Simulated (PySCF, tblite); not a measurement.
**CH10Ge2OSi: geometry, infrared bands and NMR shifts**

Wanted: the infrared bands and NMR shifts of CH10Ge2OSi (`[GeH3][CH2][SiH2][O][GeH3]`), by calculation.

Programs: tblite 0.8.0 and PySCF 2.14.0, with density-fitted response routines of our own. Each step states its level of theory. These are calculated values for one molecule in the gas phase, unless marked as measured. Atoms count from 0, in the outputs and in this text.

### 1 The molecule as given

15 atoms, charge 0, multiplicity 1; geometry from: force field or distance geometry start.

Bonds of the start (Å): Ge0–C1 1.95, C1–Si2 1.87, Si2–O3 1.72, O3–Ge4 1.78, Ge0–H5 1.56, Ge0–H6 1.56, Ge0–H7 1.54, C1–H8 1.12, C1–H9 1.09, Si2–H10 1.47, Si2–H11 1.47, Ge4–H12 1.54, Ge4–H13 1.56, Ge4–H14 1.57.

### 2 Relaxing the molecule with GFN2-xTB

Job settings and geometry (Å):

```
{"job": {"kind": "relax", "xc": "GFN2-xTB", "basis": "xTB"}, "charge": 0, "multiplicity": 1}
Ge     2.890200    -0.277700     0.146300
C      1.237800     0.756000     0.135900
Si    -0.281400    -0.337000     0.163900
O     -1.486400     0.511600    -0.728400
Ge    -3.147600     0.136400    -0.205300
H      3.171000    -0.914400     1.538000
H      4.071000     0.705000    -0.114100
H      2.936400    -1.348200    -0.957500
H      1.148700     1.395800     1.056500
H      1.128200     1.406500    -0.733800
H     -0.706800    -0.637300     1.541400
H     -0.002900    -1.611800    -0.521500
H     -3.228900    -0.381500     1.243000
H     -3.775100    -0.866900    -1.225300
H     -3.958600     1.471500    -0.383500
```

Launch:

```console
> OMP_NUM_THREADS=1 python probes_run.py task.json out
```

One launch serves the whole session: the jobs run in the order shown.

The program printed:

```text
step      E/eV     max force
  0    -460.42879    2.145
  1    -460.58526    1.475
  2    -460.70987    1.220
  3    -460.75765    0.775
  4    -460.81801    0.355
  5    -460.82609    0.264
  6    -460.83980    0.274
  7    -460.84662    0.257
  8    -460.85561    0.198
  9    -460.86051    0.205
 10    -460.86555    0.209
 11    -460.87209    0.265
 12    -460.88251    0.324
 13    -460.89503    0.297
 14    -460.90494    0.199
 15    -460.91039    0.186
 16    -460.91546    0.204
 17    -460.92319    0.316
 18    -460.93116    0.308
 19    -460.93626    0.177
 20    -460.93920    0.122
 21    -460.94189    0.148
 22    -460.94559    0.207
 23    -460.95004    0.228
 24    -460.95333    0.141
 25    -460.95492    0.083
 26    -460.95584    0.084
 27    -460.95695    0.100
 28    -460.95818    0.105
 29    -460.95915    0.066
 30    -460.95977    0.053
 31    -460.96030    0.064
 32    -460.96096    0.085
 33    -460.96172    0.074
 34    -460.96240    0.055
 35    -460.96296    0.059
 36    -460.96349    0.053
 37    -460.96414    0.060
 38    -460.96482    0.064
 39    -460.96539    0.057
 40    -460.96589    0.050
 41    -460.96639    0.062
 42    -460.96700    0.083
 43    -460.96767    0.081
 44    -460.96817    0.047
 45    -460.96840    0.028
 46    -460.96851    0.026
 47    -460.96862    0.029
 48    -460.96880    0.036
 49    -460.96900    0.033
 50    -460.96914    0.019
 51    -460.96919    0.014
 52    -460.96922    0.015
 53    -460.96927    0.020
 54    -460.96934    0.023
 55    -460.96940    0.015
 56    -460.96943    0.009
```

Step by step: (not every step is listed)

```
step  energy from step 0 (eV)  largest force (eV/Å)
   0                   0.0000                2.1450
   1                  -0.1565                1.4746
   2                  -0.2811                1.2200
   3                  -0.3289                0.7754
   4                  -0.3892                0.3549
   5                  -0.3973                0.2637
   6                  -0.4110                0.2736
   7                  -0.4178                0.2571
   8                  -0.4268                0.1978
  12                  -0.4537                0.3240
  16                  -0.4867                0.2040
  20                  -0.5104                0.1217
  24                  -0.5245                0.1409
  28                  -0.5294                0.1048
  32                  -0.5322                0.0847
  36                  -0.5347                0.0532
  40                  -0.5371                0.0500
  44                  -0.5394                0.0468
  48                  -0.5400                0.0365
  51                  -0.5404                0.0136
  52                  -0.5404                0.0146
  53                  -0.5405                0.0202
  54                  -0.5405                0.0230
  55                  -0.5406                0.0151
  56                  -0.5406                0.0087
```

Distances of close pairs at the start and the end, largest changes first:

```
   bond  before (Å)  after (Å)  change (Å)
 Si2–O3       1.723      1.629      -0.094
Ge4–H14       1.572      1.494      -0.078
Ge4–H13       1.562      1.499      -0.064
 Ge0–H5       1.556      1.495      -0.061
 Ge0–H6       1.558      1.502      -0.056
 O3–Ge4       1.782      1.733      -0.048
 Ge0–H7       1.538      1.495      -0.043
Ge4–H12       1.540      1.498      -0.042
```

The end geometry stands in the next job.

### 3 Harmonic vibrations with GFN2-xTB

Job settings and geometry (Å):

```
{"job": {"kind": "ir", "xc": "GFN2-xTB", "basis": "xTB"}, "charge": 0, "multiplicity": 1}
Ge     2.907955    -0.190397     0.155149
C      1.204815     0.760513     0.042431
Si    -0.222663    -0.460350     0.255754
O     -1.573707     0.406548    -0.019267
Ge    -3.286403     0.193252    -0.176773
H      3.072775    -0.889774     1.466390
H      4.085509     0.728011    -0.002935
H      3.030494    -1.234724    -0.907627
H      1.167092     1.531106     0.811212
H      1.135232     1.268629    -0.918525
H     -0.272139    -1.003079     1.618658
H     -0.155575    -1.559867    -0.714650
H     -3.808964    -0.276960     1.146252
H     -3.520795    -0.822916    -1.253129
H     -3.768042     1.557997    -0.547475
```

The program printed:

```text
mode    cm-1     km/mol
  1      25.1      0.51
  2      37.1      0.33
  3      49.6      0.30
  4      86.1      3.01
  5     118.8      0.79
  6     125.5      0.20
  7     148.5      3.09
  8     443.9     45.93
  9     454.1     42.92
 10     469.2      3.32
 11     484.3    108.06
 12     567.4     65.58
 13     591.8     69.34
 14     626.1     95.05
 15     639.8     94.38
 16     712.3    196.16
 17     735.6    925.80
 18     751.2     15.79
 19     770.5    442.37
 20     790.0     51.33
 21     796.8    171.63
 22     806.2     74.42
 23     821.3    389.61
 24     867.8     94.69
 25     870.4    121.13
 26     936.6    324.48
 27     983.2      0.17
 28    1095.8    132.94
 29    1427.4      1.14
 30    1954.0     97.03
 31    1960.5    215.37
 32    2027.7    425.19
 33    2046.3    348.72
 34    2057.9    522.14
 35    2071.4    429.72
 36    2189.1    514.77
 37    2210.1    184.97
 38    2971.5     34.48
 39    2979.3     14.59
```

The strongest bands and the atoms that carry them (share of the mass-weighted mode):

```
cm⁻¹  km/mol                                atoms
 736   925.8         H14 27 %, H13 22 %, H12 21 %
 770   442.4  H7 16 %, H5 16 %, Si2 15 %, H6 13 %
 821   389.6  H6 15 %, H5 14 %, H7 13 %, Si2 12 %
2028   425.2                   H12 50 %, H13 48 %
2046   348.7            H6 37 %, H5 31 %, H7 29 %
2058   522.1                   H14 78 %, H12 10 %
2071   429.7                     H7 50 %, H5 48 %
2189   514.8                   H11 54 %, H10 41 %
```

### 4 NMR shieldings: PBE0/pcSseg-1

The job, as its differences from that of step 3:

```diff
@@ -1,2 +1,2 @@
-{"job": {"kind": "ir", "xc": "GFN2-xTB", "basis": "xTB"}, "charge": 0, "multiplicity": 1}
+{"job": {"kind": "nmr", "xc": "PBE0", "basis": "pcSseg-1"}, "charge": 0, "multiplicity": 1}
 Ge     2.907955    -0.190397     0.155149
```

Method: GIAO PBE0/pcSseg-1 NMR shielding, non-relativistic, gas phase.

The program printed:

```text
coarse grid: 56328 points
cycle   1  E = -4561.4399048676  dE = -1.008e+00  |g| = 1.441e+00  |ddm| = 3.641e+00
cycle   2  E = -4561.0652547381  dE =  3.747e-01  |g| = 1.943e+00  |ddm| = 2.095e+00
cycle   3  E = -4561.6118733338  dE = -5.466e-01  |g| = 3.967e-01  |ddm| = 1.706e+00
cycle   4  E = -4561.6391378082  dE = -2.726e-02  |g| = 9.070e-02  |ddm| = 3.049e-01
cycle   5  E = -4561.6399555782  dE = -8.178e-04  |g| = 1.786e-02  |ddm| = 6.680e-02
cycle   6  E = -4561.6400270703  dE = -7.149e-05  |g| = 6.491e-03  |ddm| = 2.262e-02
cycle   7  E = -4561.6400364942  dE = -9.424e-06  |g| = 1.282e-03  |ddm| = 5.783e-03
final grid: 114144 points
cycle   8  E = -4561.6399870827  dE = -1.617e-08  |g| = 1.342e-03  |ddm| = 2.477e-03
cycle   9  E = -4561.6399869199  dE =  1.628e-07  |g| = 1.600e-03  |ddm| = 2.297e-03
cycle  10  E = -4561.6399874535  dE = -5.336e-07  |g| = 1.341e-04  |ddm| = 1.281e-03
cycle  11  E = -4561.6399874584  dE = -4.946e-09  |g| = 2.857e-05  |ddm| = 1.670e-04
cycle  12  E = -4561.6399874585  dE = -9.550e-11  |g| = 3.504e-06  |ddm| = 1.692e-05
converged SCF energy = -4561.6399874585

GIAO shielding tensors (ppm)
atom      isotropic    diamagn.    paramagn.     s11        s22        s33       span
  0 Ge    1587.905    2754.748   -1166.843   1521.927   1538.808   1702.981    181.054
  1 C      192.179     257.245     -65.066    182.814    196.327    197.395     14.581
  2 Si     364.469     881.187    -516.717    302.908    359.533    430.968    128.060
  3 O      335.420     405.351     -69.931    266.111    363.633    376.516    110.404
  4 Ge    1412.611    2755.132   -1342.521   1299.364   1308.103   1630.365    331.001
  5 H       28.398      28.944      -0.546     21.539     23.599     40.057     18.519
  6 H       28.086      28.090      -0.004     21.365     22.510     40.383     19.018
  7 H       28.373      29.076      -0.703     21.492     23.629     39.999     18.507
  8 H       31.220      32.225      -1.005     25.346     29.555     38.760     13.414
  9 H       31.320      32.757      -1.437     25.295     29.710     38.956     13.660
 10 H       26.610      31.230      -4.620     21.955     27.025     30.851      8.895
 11 H       26.650      31.520      -4.870     21.829     27.572     30.550      8.722
 12 H       26.738      28.153      -1.415     19.814     22.792     37.608     17.794
 13 H       26.735      28.360      -1.625     19.840     22.947     37.418     17.577
 14 H       26.777      28.291      -1.513     19.576     22.812     37.944     18.367
```

It took 58 s on 1 thread of Arm Neoverse N1, shared host; peak memory 0.88 GiB.

The references, computed at this level on geometries of the same kind, shield at (ppm): ¹H TMS 31.72, ¹³C TMS 186.9, ²⁹Si TMS 349.2, ¹⁷O H2O 336.1, ⁷³Ge GeMe4 1331. Their shielding less the atom's gives the shift. The references are single molecules in the gas phase, so shifts against H2O, NH3, PH3, H3PO4 or CFCl3 are not on the usual liquid scales and can be off by tens of ppm. Atoms listed in one row are averaged.

```
        atoms                                 environment  σ (ppm)  δ (ppm)
           C1                 sp3 CH2 bonded to Ge and Si    192.2     -5.3
     H10, H11        hydrogen on a silicon bonded to C, O    26.63     5.09
H12, H13, H14         hydrogen on a germanium bonded to O    26.75     4.97
   H5, H6, H7         hydrogen on a germanium bonded to C    28.29     3.43
       H8, H9  hydrogen on an sp3 CH2 bonded to Ge and Si    31.27     0.45
          Ge4                  germanium bonded to O, 3 H     1413      -82
          Ge0                  germanium bonded to C, 3 H     1588     -257
          Si2                 silicon bonded to C, O, 2 H    364.5    -15.3
           O3                     oxygen bonded to Ge, Si    335.4      0.7
```

Charges from the same density, by scheme (e):

```
atoms  Mulliken    IAO  Hirshfeld  ESP fit
  Ge0      0.18   0.48       0.30     0.36
   C1     -0.78  -0.80      -0.24    -0.54
  Si2      0.89   1.01       0.38     0.73
   O3     -0.83  -0.86      -0.33    -0.50
  Ge4      0.57   0.75       0.40     0.46
```

Mayer bond orders: Ge0–C1 0.97, C1–Si2 0.89, Si2–O3 0.97, O3–Ge4 0.77.

### 5 What came out

| quantity | value |
| --- | --- |
| strongest single infrared mode (GFN2-xTB) | 736 cm⁻¹, 926 km/mol |
| zero-point energy (GFN2-xTB) | 56.8 kcal/mol |
| ¹³C shifts against TMS (PBE0/pcSseg-1) | -5.3 ppm |
| ¹H shifts against TMS (PBE0/pcSseg-1, means over atoms taken as alike) | 5.09, 4.97, 3.43, 0.45 ppm |
| ⁷³Ge shifts against GeMe4 (PBE0/pcSseg-1) | -82, -257 ppm |
| ²⁹Si shifts against TMS (PBE0/pcSseg-1) | -15.3 ppm |
| ¹⁷O shifts against H2O (PBE0/pcSseg-1) | 0.7 ppm |

Over 56 steps the energy fell by 0.541 eV; of the close pairs, Si2–O3 changed most, 1.723 to 1.629 Å. All 39 modes are real, so the xTB geometry is a minimum. The strongest single mode, at 736 cm⁻¹, has its largest shares on H14, H13 and H12 (the list is cut at 3 atoms). Unscaled tight-binding wavenumbers are off by several per cent, some by more. Its intensities can rank the bands wrongly. At PBE0/pcSseg-1: The largest span, 331 ppm, is at Ge4, where the paramagnetic term is -1343 ppm. Spin-orbit coupling is left out, which matters for shieldings and couplings at and beside the heavy atoms.
